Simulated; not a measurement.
# GeH₂ + HBr: a complex and its separated parts

The complex below is one end of an elementary step. How strongly is it bound against its free parts?

Computed with an electronic-structure code, Gaussian basis. Level: PBE0-D4/def2-TZVP structures, single points in def2-TZVPP, no counterpoise correction.

Levels: SPW92, PBE-D4, BLYP-D4, r2SCAN-D4, B97M-V, PBE0-D4, B3LYP-D4, r2SCAN0-D4, BHLYP-D4, CAM-B3LYP-D4, wB97X-V, wB97M-V, B2PLYP, PBE-QIDH, RPA on PBE, Hartree-Fock, MP2, CCSD, CCSD(T).

Cores are frozen in the correlated methods. Filled d shells of the heavier atoms are correlated. B3LYP uses VWN-RPA correlation. B2PLYP carries no dispersion term here.

57 further runs of the same task are left out: 1 that didn't finish, 56 set aside as unsound or not needed.

### 1 The starting structure

The complex: 5 atoms, charge 0, spin multiplicity 1.

Atoms are counted from 1 here; the program's logs count them from 0.

Bond lengths: Ge1–Br2 2.755 Å, Ge1–H4 1.593 Å, Ge1–H5 1.593 Å, Br2–H3 1.425 Å. Angles: Br2–Ge1–H4 84.1°, Br2–Ge1–H5 84.2°, H4–Ge1–H5 91.5°, Ge1–Br2–H3 98.1°.

As a file:

```xyz
5

Ge   -1.00136    0.67951    0.13167
Br    1.09533   -1.01370   -0.44032
H     0.51623   -1.67797   -1.56043
H    -0.74596    0.22182    1.63585
H     0.13565    1.79043    0.23322
```

Its parts: GeH₂ holds atoms 1, 4, 5; HBr holds atoms 2, 3. Each part counts its atoms afresh in its own runs.

### 2 Relaxing GeH₂ alone

Contents of relax-a/in.yaml:

```yaml
crystal:
  periodic: [false, false, false]
  atoms:
    - {symbol: Ge, position_ang: [-1.001356, 0.679515, 0.131670]}
    - {symbol: H, position_ang: [-0.745960, 0.221822, 1.635854]}
    - {symbol: H, position_ang: [0.135652, 1.790433, 0.233224]}
basis:
  gaussian: {orbitals: def2-TZVP}
hamiltonian: {xc: pbe0, dispersion: d4}
relax: {f_tol: 0.005, max_steps: 200}
```

Run with:

```console
dft run in.yaml --threads 2 --pin off --events-out ev --progress --plain --max-ram 4352MiB
```

After this run come: Relaxing HBr alone; SPW92/def2-TZVPP; PBE-D4/def2-TZVPP; BLYP-D4/def2-TZVPP; r2SCAN-D4/def2-TZVPP; B97M-V/def2-TZVPP; PBE0-D4/def2-TZVPP; B3LYP-D4/def2-TZVPP; r2SCAN0-D4/def2-TZVPP; BHLYP-D4/def2-TZVPP; CAM-B3LYP-D4/def2-TZVPP; wB97X-V/def2-TZVPP; wB97M-V/def2-TZVPP; B2PLYP/def2-TZVPP; PBE-QIDH/def2-TZVPP; RPA on PBE/def2-TZVPP; CCSD(T)/def2-TZVPP; Vibrations of GeH₂; Vibrations of HBr.

**Question.** What will these runs give? Wanted: complex less parts, CCSD(T)/def2-TZVPP; with zero-point energy; largest T1 diagnostic.

**Answer**, as computed:

| quantity | value |
| --- | --- |
| complex less parts, CCSD(T)/def2-TZVPP | -28.3 kJ/mol |
| with zero-point energy | -18.7 kJ/mol |
| largest T1 diagnostic | 0.012 |

**Reading.** At CCSD(T) the complex lies 28.3 kJ/mol below its parts. Among the functionals B2PLYP lands nearest to CCSD(T) (+1.2 kJ/mol) and SPW92 farthest (-39.5 kJ/mol). Mean unsigned error by rung: LDA 39.5, GGA 10.7, meta-GGA 11.0, hybrid 7.6, range-separated hybrid 3.8, double hybrid 4.6 kJ/mol. PBE-D4 gives a relative energy 16.7 kJ/mol too low, outside chemical accuracy (1 kcal/mol, 4.2 kJ/mol). No counterpoise was applied, and triple zeta lacks some correlation, so the CCSD(T) reference has a basis error of its own, and close matches with it are partly luck. The restricted Hartree–Fock reference is unstable towards an unrestricted one at one or more of these structures.

Timing: 122 of the runs behind this (inputs of 2 to 5 atoms) took 0.15 to 29 s of wall time each (median 1 s), on 2 threads of Intel Xeon 6975P-C. For example: BLYP-D4/def2-TZVPP (5 runs, 2 to 5 atoms), 0.2 to 0.8 s each; PBE0-D4/def2-TZVP relaxation (2 runs, 2 to 3 atoms), 1 s each; CAM-B3LYP-D4/def2-TZVPP (5 runs, 2 to 5 atoms), 0.25 to 1.4 s each; r2SCAN0-D4/def2-TZVPP (5 runs, 2 to 5 atoms), 0.4 to 1.9 s each; wB97M-V/def2-TZVPP (5 runs, 2 to 5 atoms), 0.55 to 3.6 s each; PBE0-D4/def2-TZVP vibrational analysis (5 runs, 2 to 5 atoms), 1.2 to 29 s each. The times give a sense of scale, and aren't a controlled comparison. The hosts were shared with other jobs. The program was a development build.
